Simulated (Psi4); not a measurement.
**CC2/def2-SVP (DKH2, Cholesky decomposition) run of C2H2BF (SMILES C#CBF)**

Aim: the energy change on altering one bond length of C2H2BF at CC2/def2-SVP (DKH2, Cholesky decomposition), from 2 runs. 

Program for the calculation: Psi4 1.11.

2 further runs of the same task are left out: 2 set aside as unsound or not needed.

## Step 1: The system as given

C2H2BF has 6 atoms, charge 0, and is taken as a singlet. As SMILES, `C#CBF`. The coordinates come from a PBE0-D4/def2-TZVP relaxation.

Bond lengths: C1–C2 1.206 Å, C2–B3 1.520 Å, B3–F4 1.320 Å, C1–H5 1.066 Å, B3–H6 1.195 Å. Angles: C1–C2–B3 177.2°, C2–B3–F4 119.6°, C2–C1–H5 179.5°, C2–B3–H6 122.2°, F4–B3–H6 118.2°.

## Step 2: A single-point energy at CC2/def2-SVP (DKH2, Cholesky decomposition)

Input file c2h2bf_ase.py:

```python
import numpy as np
from ase.calculators.psi4 import Psi4
from ase import Atoms

mol = Atoms(['C', 'C', 'B', 'F', 'H', 'H'], positions=[
    [-0.021100, 0.988400, -1.258500],
    [0.000900, 0.222400, -0.327200],
    [0.026000, -0.684600, 0.891800],
    [0.064900, -1.994400, 0.729000],
    [-0.040400, 1.658500, -2.087600],
    [0.011700, -0.254300, 2.006400],
])
calc = Psi4(atoms=mol, method='cc2', basis='def2-SVP', memory='1600MB', num_threads=1, charge=0, multiplicity=1, label='c2h2bf')
calc.psi4.set_options({'scf_type': 'cd', 'freeze_core': True, 'relativistic': 'dkh', 'dkh_order': 2})
mol.calc = calc

print(f'energy: {mol.get_potential_energy():.6f} eV')
```

The run is started by

```sh
$ python c2h2bf_ase.py
```

c2h2bf.dat, cut to the lines that bear on the results:

```text
[...]
  Running in c1 symmetry.
[...]
  Nuclear repulsion =   82.590252321099513
[...]
  Multiplicity = 1
[...]
  Nalpha       = 14
  Nbeta        = 14
[...]
    Number of basis functions: 66
[...]
   @RHF iter   1:  -200.92174278598452   -1.18209e+00   5.00352e-03 ADIIS/DIIS
[...]
   @RHF iter  12:  -200.97739741373687   -2.98428e-12   6.47846e-09 DIIS
[...]
    Orbital Energies [Eh]
    ---------------------
    Doubly Occupied:
       1A    -26.325355     2A    -11.272233     3A    -11.237731
       4A     -7.693162     5A     -1.601033     6A     -1.032212
       7A     -0.812985     8A     -0.752614     9A     -0.709988
      10A     -0.678273    11A     -0.672744    12A     -0.526926
      13A     -0.426204    14A     -0.418335
[...]
  @RHF Final Energy:  -200.97739741373687
   => Energetics <=
    Nuclear Repulsion Energy =             82.5902523210995128
    One-Electron Energy =                -438.8157098385633503
    Two-Electron Energy =                 155.2480601037269707
    Total Energy =                       -200.9773974137368668
[...]
 Multipole Moments:
 ------------------------------------------------------------------------------------
     Multipole            Electronic (a.u.)      Nuclear  (a.u.)        Total (a.u.)
 ------------------------------------------------------------------------------------
 L = 1.  Multiply by 2.5417464519 to convert [e a0] to [Debye]
 Dipole X            :          0.0933467           -0.1124325           -0.0190858
 Dipole Y            :         -3.1926356            3.8390780            0.6464425
 Dipole Z            :          1.3592323           -1.6125021           -0.2532698
 Magnitude           :                                                    0.6945485
[...]
      * MP2 total energy                      = -201.487163693567453
[...]
```

The script printed:

```text
energy: -5482.983705 eV
```

Wall time 11 s (1 thread of AMD EPYC 7B13 (Zen 3), shared host); peak memory 0.34 GiB.

## Step 3: The distorted shape, same level

Input file run.py:

```python
import psi4

psi4.set_memory(1600000000)
psi4.set_num_threads(1)
psi4.set_output_file('run.log', False)

m = psi4.geometry("""
0 1
C     -0.023610     1.079112    -1.380416
C     -0.001610     0.313112    -0.449116
B      0.026000    -0.684600     0.891800
F      0.064900    -1.994400     0.729000
H     -0.042910     1.749212    -2.209516
H      0.011700    -0.254300     2.006400
symmetry c1
""")

options = {'scf_type': 'cd', 'freeze_core': True, 'relativistic': 'dkh', 'dkh_order': 2}
psi4.set_options(options)

energy_value = psi4.energy("cc2/def2-SVP", molecule=m)
print(f'total energy {energy_value:.8f} hartree = {energy_value * 27.211386:.5f} eV')
for k, v in sorted(psi4.core.scalar_variables().items()):
    print(f'{k:45s} {v:18.10f}')
```

The run is started by

```sh
$ python run.py
```

run.log, cut to the lines that bear on the results:

```text
[...]
  Running in c1 symmetry.
[...]
  Nuclear repulsion =   80.246449391235558
[...]
  Multiplicity = 1
[...]
  Nalpha       = 14
  Nbeta        = 14
[...]
    Number of basis functions: 66
[...]
   @RHF iter   1:  -200.91539671383120   -1.30970e+00   5.00199e-03 DIIS/ADIIS
[...]
   @RHF iter  12:  -200.96988911199250   -3.29692e-12   5.79847e-09 DIIS
[...]
    Orbital Energies [Eh]
    ---------------------
    Doubly Occupied:
       1A    -26.338084     2A    -11.260510     3A    -11.243543
       4A     -7.720213     5A     -1.612538     6A     -1.020098
       7A     -0.808419     8A     -0.744840     9A     -0.714158
      10A     -0.688483    11A     -0.658594    12A     -0.527529
      13A     -0.415576    14A     -0.411558
[...]
  @RHF Final Energy:  -200.96988911199250
   => Energetics <=
    Nuclear Repulsion Energy =             80.2464493912355579
    One-Electron Energy =                -434.1043909915453014
    Two-Electron Energy =                 152.8880524883172427
    Total Energy =                       -200.9698891119925008
[...]
 Multipole Moments:
 ------------------------------------------------------------------------------------
     Multipole            Electronic (a.u.)      Nuclear  (a.u.)        Total (a.u.)
 ------------------------------------------------------------------------------------
 L = 1.  Multiply by 2.5417464519 to convert [e a0] to [Debye]
 Dipole X            :          0.1001763           -0.1148103           -0.0146340
 Dipole Y            :         -3.4384296            3.9250115            0.4865819
 Dipole Z            :          1.6840051           -1.7279957           -0.0439907
 Magnitude           :                                                    0.4887855
[...]
      * MP2 total energy                      = -201.479147087621214
[...]
```

On the terminal:

```text
total energy -201.48786913 hartree = -5482.76418 eV
CC D1 DIAGNOSTIC                                    0.0545702413
CC D2 DIAGNOSTIC                                    0.1636118250
CC NEW D1 DIAGNOSTIC                                0.0545702413
CC T1 DIAGNOSTIC                                    0.0175450807
CC2 CORRELATION ENERGY                             -0.5180300875
CC2 TOTAL ENERGY                                 -201.4878691281
CURRENT CORRELATION ENERGY                         -0.5180300875
CURRENT ENERGY                                   -201.4878691281
CURRENT REFERENCE ENERGY                         -200.9698891120
DD SOLVATION ENERGY                                 0.0000000000
HF KINETIC ENERGY                                 200.1138585332
HF POTENTIAL ENERGY                              -401.0837476452
HF TOTAL ENERGY                                  -200.9698891120
HF VIRIAL RATIO                                     2.0042777176
MP2 CORRELATION ENERGY                             -0.5093080470
MP2 DOUBLES ENERGY                                 -0.5093080470
MP2 OPPOSITE-SPIN CORRELATION ENERGY               -0.3800461435
MP2 SAME-SPIN CORRELATION ENERGY                   -0.1292619035
MP2 SINGLES ENERGY                                 -0.0000000000
MP2 TOTAL ENERGY                                 -201.4791470876
NUCLEAR REPULSION ENERGY                           80.2464493912
ONE-ELECTRON ENERGY                              -434.1043909915
PCM POLARIZATION ENERGY                             0.0000000000
PE ENERGY                                           0.0000000000
SCF ITERATION ENERGY                             -200.9698891120
SCF ITERATIONS                                     12.0000000000
SCF TOTAL ENERGY                                 -200.9698891120
TWO-ELECTRON ENERGY                               152.8880524883
```

Run time: 9.6 s. Hardware: 1 thread of AMD EPYC 7B13 (Zen 3), shared host; peak memory 0.32 GiB.

## Step 4: Results

At CC2/def2-SVP (DKH2, Cholesky decomposition), 4 core orbitals frozen:

| quantity | value |
| --- | --- |
| first shape: ground-state or mean-field energy | -201.49594 Eh |
| first shape: HOMO energy (Hartree–Fock orbitals) | -11.38 eV |
| first shape: LUMO energy (Hartree–Fock orbitals) | 1.99 eV |
| first shape: HOMO–LUMO gap (Hartree–Fock orbitals) | 13.37 eV |
| first shape: correlation energy (4 core orbitals frozen) | -518.6 mEh |
| first shape: T1 diagnostic | 0.018 |
| distorted shape: ground-state or mean-field energy | -201.48787 Eh |
| distorted shape: HOMO energy (Hartree–Fock orbitals) | -11.20 eV |
| distorted shape: LUMO energy (Hartree–Fock orbitals) | 2.01 eV |
| distorted shape: HOMO–LUMO gap (Hartree–Fock orbitals) | 13.21 eV |
| distorted shape: correlation energy (4 core orbitals frozen) | -518.0 mEh |
| distorted shape: T1 diagnostic | 0.018 |
| energy change with the C2–B3 bond stretched from 1.520 to 1.672 Å | 0.220 eV |

In words: With the C2–B3 bond stretched from 1.520 to 1.672 Å the energy rises by 0.22 eV (5.1 kcal/mol). The first shape isn't relaxed at this level, so the change isn't measured from a minimum.
